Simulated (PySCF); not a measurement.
**NBrO (nitrosyl bromide) at 6 levels**

We compute a comparison of 6 runs (HF/STO-3G, M06-2X/def2-TZVP, TPSS/def2-TZVP, r2SCAN/def2-TZVP, revPBE/def2-TZVP, CCSD(T)/def2-TZVP) of NBrO (nitrosyl bromide). Input form: a Python script.

The results are computed with PySCF 2.14.0.

1 further run of the same task is left out (set aside as unsound or not needed).

## (1) The structure to begin with

NBrO has 3 atoms, charge 0, and is taken as a singlet. As SMILES, `O=NBr`. The coordinates come from a GFN2-xTB relaxation.

Bond lengths: O1–N2 1.157 Å, N2–Br3 1.983 Å. Angles: O1–N2–Br3 116.9°.

## (2) A single-point energy at HF/STO-3G (run 1)

The input, job.py:

```python
# nitrosyl bromide
from pyscf import gto

mol = gto.M(
    atom='''
O      1.777703    -1.206647     0.848166
N     -0.141276    -1.099953    -0.195587
Br    -1.636427     2.306600    -0.652579
''',
    basis='sto-3g',
    unit='bohr',
    verbose=4,
    charge=0,
    max_memory=1860,
)

mf = mol.RHF()
mf.conv_tol = 1e-10
mf.kernel()
if not mf.converged:
    mf = mf.newton().run(mf.mo_coeff, mf.mo_occ)

etot = mf.e_tot
print('E = %.10f Eh' % etot)
```

Command:

```sh
$ OMP_NUM_THREADS=1 python job.py
```

What it wrote:

```text
PySCF version 2.14.0

[... 59 lines left out ...]
converged SCF energy = -2672.15867765275
E = -2672.1586776527 Eh
```

Wall time 0.72 s (1 thread of Arm Neoverse V2, shared host); peak memory 0.12 GiB.

## (3) A single-point energy at M06-2X/def2-TZVP (run 2)

The input, run.py:

```python
from pyscf import gto, dft

mol = gto.Mole()
mol.atom = 'O 0.940720 -0.638530 0.448830; N -0.074760 -0.582070 -0.103500; Br -0.865960 1.220600 -0.345330'
mol.verbose = 4
mol.spin = 0
mol.max_memory = 1860
mol.basis = 'def2-tzvp'
mol.build()

mf = dft.RKS(mol, xc='m06-2x')
mf.conv_tol = 1e-10
mf.grids.level = 5
mf.kernel()
if not mf.converged:
    mf = mf.newton().run(mf.mo_coeff, mf.mo_occ)

e_tot = mf.e_tot
print('E = %.10f Eh' % e_tot)
```

Command:

```sh
$ OMP_NUM_THREADS=1 python run.py
```

What it wrote:

```text
PySCF version 2.14.0

[... 76 lines left out ...]
converged SCF energy = -2704.08268570636
E = -2704.0826857064 Eh
```

Run time: 29 s. Hardware: 1 thread of Arm Neoverse V2, shared host; peak memory 0.59 GiB.

Runs 3 to 4 aren't shown in full; the table further down has their settings and results.

## (4) The energy at revPBE/def2-TZVP (run 5)

The input, run.py:

```python
# nitrosyl bromide
from pyscf import gto, dft

molecule = gto.M(
    atom='''
O    0.940720  -0.638530   0.448830
N   -0.074760  -0.582070  -0.103500
Br  -0.865960   1.220600  -0.345330
''',
    verbose=3,
    max_memory=1860,
    basis='def2-tzvp',
)

calc0 = dft.RKS(molecule)
calc0.xc = 'revpbe'
calc0.grids.level = 5
calc0.conv_tol = 1e-10
calc0.kernel()
if not calc0.converged:
    calc0 = calc0.newton().run(calc0.mo_coeff, calc0.mo_occ)

energy = calc0.e_tot
print('Final energy', energy)
```

Command:

```sh
$ OMP_NUM_THREADS=1 python run.py
```

What it wrote:

```text
converged SCF energy = -2703.86834615509
Final energy -2703.8683461550863
```

Wall time 14 s (1 thread of Arm Neoverse V2, shared host); peak memory 0.57 GiB.

## (5) The energy at CCSD(T)/def2-TZVP (run 6)

The input, input.py:

```python
from pyscf import gto, cc

mol = gto.M(
    atom='''
O        0.940720      -0.638530       0.448830
N       -0.074760      -0.582070      -0.103500
Br      -0.865960       1.220600      -0.345330
''',
    basis='def2-tzvp',
    max_memory=1860,
    charge=0,
    verbose=3,
)

mf = mol.RHF()
mf.conv_tol = 1e-10
mf.kernel()
if not mf.converged:
    mf = mf.newton().run(mf.mo_coeff, mf.mo_occ)

mycc = cc.CCSD(mf, frozen=11)
mycc.kernel()
e_t = mycc.ccsd_t()
e_final = mycc.e_tot + e_t
print('E = %.10f Eh' % e_final)
```

Command:

```sh
$ OMP_NUM_THREADS=1 python input.py
```

What it wrote:

```text
converged SCF energy = -2701.67293546296
E(CCSD) = -2702.38797363821  E_corr = -0.7150381752468555
CCSD(T) correction = -0.0359877290032558
E = -2702.4239613672 Eh
```

It took 1.7 min on 1 thread of Arm Neoverse V2, shared host; peak memory 0.82 GiB.

## (6) Overview of the runs

| run | level | integration grid | frozen core orbitals | energy (Eh) | dipole moment (D) of the reference | HOMO energy (eV) | LUMO energy (eV) | wall time |
| --- | --- | --- | --- | --- | --- | --- | --- | --- |
| 1 | HF/STO-3G | – | – | -2672.158678 | 0.87 | -8.29 | 4.96 | 0.72 s |
| 2 | M06-2X/def2-TZVP | 5 | – | -2704.082686 | 0.80 | -9.38 | -2.27 | 29 s |
| 3 | TPSS/def2-TZVP | 5 | – | -2704.042998 | 0.82 | -6.90 | -4.58 | 29 s |
| 4 | r2SCAN/def2-TZVP | 5 | – | -2704.032863 | 0.83 | -7.13 | -4.63 | 26 s |
| 5 | revPBE/def2-TZVP | 5 | – | -2703.868346 | 0.79 | -6.74 | -4.57 | 14 s |
| 6 | CCSD(T)/def2-TZVP | – | 11 | -2702.423961 | 0.62 | -11.24 | 1.27 | 1.7 min |

## (7) Results

| quantity | value |
| --- | --- |
| run 6: total energy | -2702.42396 Eh |
| run 6: dipole moment (Hartree–Fock density) | 0.62 D |
| run 6: HOMO energy (Hartree–Fock orbitals) | -11.24 eV |
| run 6: LUMO energy (Hartree–Fock orbitals) | 1.27 eV |
| run 6: HOMO–LUMO gap (Hartree–Fock orbitals) | 12.51 eV |
| run 6: correlation energy (11 core orbitals frozen) | -751.0 mEh |
| run 6: (T) correction | -35.99 mEh |
| run 6: T1 diagnostic | 0.019 |

What this shows: Over runs 1, 2, 3, 4, 5 the dipole moment (its size) runs from 0.79 D (revPBE/def2-TZVP) to 0.87 D (HF/STO-3G). The two ends differ in method and basis. Over runs 1, 2, 3, 4, 5 the HOMO–LUMO gap runs from 2.17 eV (revPBE/def2-TZVP) to 13.25 eV (HF/STO-3G). Totals of different functionals can't be ranked against each other. In run 1 the basis is minimal, so the values are rough. All runs together took 3.4 min, the longest 1.7 min.
